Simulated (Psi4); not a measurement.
# AgCOF (SMILES [O+]#[C-]->[Ag][F]): TPSSh/def2-SVPD (core potential)

What is the vertical ionisation energy of AgCOF at TPSSh/def2-SVPD (core potential)? 

Program for the calculation: Psi4 1.11.

6 further runs of the same task are left out: 4 that didn't finish, 2 set aside as unsound or not needed.

## Step 1: The structure to begin with

AgCOF: 4 atoms, total charge 0, spin state singlet. As SMILES, `[O+]#[C-]->[Ag][F]`. Geometry: a GFN2-xTB relaxation, a rough one for these elements and not checked as a minimum.

Bond lengths: Ag1–C2 1.910 Å, C2–O3 1.132 Å, Ag1–F4 1.889 Å. Angles: Ag1–C2–O3 178.5°, C2–Ag1–F4 179.3°.

## Step 2: The energy at TPSSh/def2-SVPD (core potential)

File cagfo.in:

```
memory 1600 mb

molecule molecule1 {
  0 1
  Ag    -0.011610     0.015490    -0.765310
  C      0.000250     0.005610     1.144470
  O      0.024530    -0.024370     2.275410
  F     -0.013160     0.003270    -2.654570
  symmetry c1
  no_reorient
  no_com
}

set basis def2-SVPD
set puream true
set e_convergence 1e-09
set d_convergence 1e-08
set scf_type pk
set dft_radial_points 99
set dft_spherical_points 590

E, wfn = energy("tpssh", return_wfn=True)
oeprop(wfn, "QUADRUPOLE", "LOWDIN_CHARGES", "WIBERG_LOWDIN_INDICES")
```

Launch:

```console
$ psi4 -i cagfo.in -o cagfo.out -n 1
```

cagfo.out:

```text
[...]
    !!!  WARNING: ECP capability is in beta. Please check occupations closely.  !!!
[...]
  Running in c1 symmetry.
[...]
  Nuclear repulsion =  143.627490308342999
[...]
  Multiplicity = 1
[...]
  Nalpha       = 21
  Nbeta        = 21
[...]
    Number of basis functions: 100
[...]
   @RKS iter   1:  -359.64442520165164   -3.96363e-01   8.56084e-03 DIIS/ADIIS
[...]
   @RKS iter  13:  -359.93519922432932   -2.27374e-12   3.88748e-09 DIIS
[...]
    Orbital Energies [Eh]
    ---------------------
    Doubly Occupied:
       1A    -24.522005     2A    -19.221897     3A    -10.309586
       4A     -3.756019     5A     -2.363681     6A     -2.348030
       7A     -2.348029     8A     -1.176541     9A     -1.019183
      10A     -0.611727    11A     -0.528820    12A     -0.512426
      13A     -0.512405    14A     -0.394164    15A     -0.394153
      16A     -0.375049    17A     -0.363143    18A     -0.363143
      19A     -0.289953    20A     -0.289952    21A     -0.282895
[...]
  @RKS Final Energy:  -359.93519922432932
   => Energetics <=
    Nuclear Repulsion Energy =            143.6274903083429990
    One-Electron Energy =                -839.4230809732516718
    Two-Electron Energy =                 370.6038017468243311
    DFT Exchange-Correlation Energy =     -34.7434103062449893
    Empirical Dispersion Energy =           0.0000000000000000
    VV10 Nonlocal Energy =                  0.0000000000000000
    Total Energy =                       -359.9351992243293239
[...]
 Multipole Moments:
 ------------------------------------------------------------------------------------
     Multipole            Electronic (a.u.)      Nuclear  (a.u.)        Total (a.u.)
 ------------------------------------------------------------------------------------
 L = 1.  Multiply by 2.5417464519 to convert [e a0] to [Debye]
 Dipole X            :          0.2678611           -0.2669994            0.0008617
 Dipole Y            :         -0.2943671            0.3069671            0.0126000
 Dipole Z            :         27.1356455          -25.2503693            1.8852762
 Magnitude           :                                                    1.8853185
 L = 2.  Multiply by 1.3450342976 to convert [e a0^2] to [Debye ang]
 Quadrupole XX       :        -25.2457369            0.0319034          -25.2138335
 Quadrupole XY       :          0.0308735           -0.0306333            0.0002402
[...]
```

Wall time 30 s (1 thread of Intel Xeon Platinum 8488C (Sapphire Rapids), shared host); peak memory 0.74 GiB.

## Step 3: The doublet cation: energy and forces at UTPSSh/def2-SVPD (core potential)

File input.dat:

```
memory 1.6 GB

molecule geom {
  1 2
  Ag    -0.02193972     0.02927186    -1.44622630
  C      0.00047243     0.01060136     2.16273486
  O      0.04635498    -0.04605263     4.29990172
  F     -0.02486880     0.00617940    -5.01641028
  units au
  symmetry c1
}

set basis def2-SVPD
set reference uks
set puream true
set e_convergence 1e-09
set d_convergence 1e-08
set scf_type pk
set dft_radial_points 99
set dft_spherical_points 590
set maxiter 200

energy_value, wavefunction = gradient("tpssh", return_wfn=True)
oeprop(wavefunction, "DIPOLE", "MULLIKEN_CHARGES", "MAYER_INDICES")
```

Launch:

```console
$ psi4 -n 1 input.dat output.dat
```

output.dat:

```text
[...]
    !!!  WARNING: ECP capability is in beta. Please check occupations closely.  !!!
[...]
  Running in c1 symmetry.
[...]
  Nuclear repulsion =  143.627490370761365
[...]
  Multiplicity = 2
[...]
  Nalpha       = 21
  Nbeta        = 20
[...]
    Number of basis functions: 100
[...]
   @UKS iter   1:  -358.98118715636940    2.38336e-01   1.14447e-02 ADIIS/DIIS
[...]
   @UKS iter  31:  -359.54299951694856   -1.42109e-12   3.38387e-09 DIIS
[...]
   @S^2 Observed:                7.528389169E-01
[...]
  @UKS Final Energy:  -359.54299951694856
   => Energetics <=
    Nuclear Repulsion Energy =            143.6274903707613646
    One-Electron Energy =                -828.0513555361588942
    Two-Electron Energy =                 359.3425966361732549
    DFT Exchange-Correlation Energy =     -34.4617309877243159
    Empirical Dispersion Energy =           0.0000000000000000
    VV10 Nonlocal Energy =                  0.0000000000000000
    Total Energy =                       -359.5429995169485551
[...]
  -Total Gradient:
     Atom            X                  Y                   Z
    ------   -----------------  -----------------  -----------------
       1        0.000437472116    -0.000314914803     0.046358593321
       2       -0.001314969278     0.001472842719    -0.073834667174
       3        0.000829319061    -0.001058839411     0.022301837350
       4        0.000055323844    -0.000112534757     0.005178271618
[...]
 Multipole Moments:
 ------------------------------------------------------------------------------------
     Multipole            Electronic (a.u.)      Nuclear  (a.u.)        Total (a.u.)
 ------------------------------------------------------------------------------------
 L = 1.  Multiply by 2.5417464519 to convert [e a0] to [Debye]
 Dipole X            :         -0.2992092            0.2981430           -0.0010661
 Dipole Y            :          0.4252165           -0.4127763            0.0124402
 Dipole Z            :        -15.7170624           17.1003033            1.3832409
 Magnitude           :                                                    1.3832973
[...]
  Mulliken Charges: (a.u.)
   Center  Symbol    Alpha    Beta     Spin     Total
       1    AG     9.42256  8.77052  0.65204  0.80692
       2     C     2.48998  2.60913 -0.11914  0.90089
       3     O     4.18528  4.13475  0.05053 -0.32003
       4     F     4.90218  4.48560  0.41657 -0.38778
   Total alpha = 21.00000, Total beta = 20.00000, Total charge =  1.00000
  Mayer Bond Indices:
  Total Bond Index:
  Irrep: 1 Size: 4 x 4
[...]
```

Wall time 100 s (1 thread of Intel Xeon Platinum 8488C (Sapphire Rapids), shared host); peak memory 0.74 GiB.

## Step 4: Summary of results

At TPSSh/def2-SVPD (core potential):

| quantity | value |
| --- | --- |
| singlet AgCOF: total energy | -359.93520 Eh |
| singlet AgCOF: dipole moment | 4.79 D |
| singlet AgCOF: HOMO energy | -7.70 eV |
| singlet AgCOF: LUMO energy | -3.00 eV |
| singlet AgCOF: HOMO–LUMO gap | 4.69 eV |
| doublet cation: total energy | -359.54300 Eh |
| doublet cation: HOMO energy (highest over α and β) | -15.56 eV |
| doublet cation: LUMO energy (lowest over α and β) | -13.75 eV |
| doublet cation: ⟨S²⟩ | 0.753 |
| doublet cation: largest force on an atom | 3.798 eV/Å |
| vertical ionisation energy (to the doublet cation) | 10.672 eV |

Removing an electron at fixed nuclei costs 10.67 eV (1030 kJ/mol). −ε(HOMO) before ionisation, 7.70 eV, is 2.97 eV below this ionisation energy. Mulliken charges (doublet cation) run from -0.39 on F4 to +0.90 on C2; in a basis this large or diffuse they mean little.
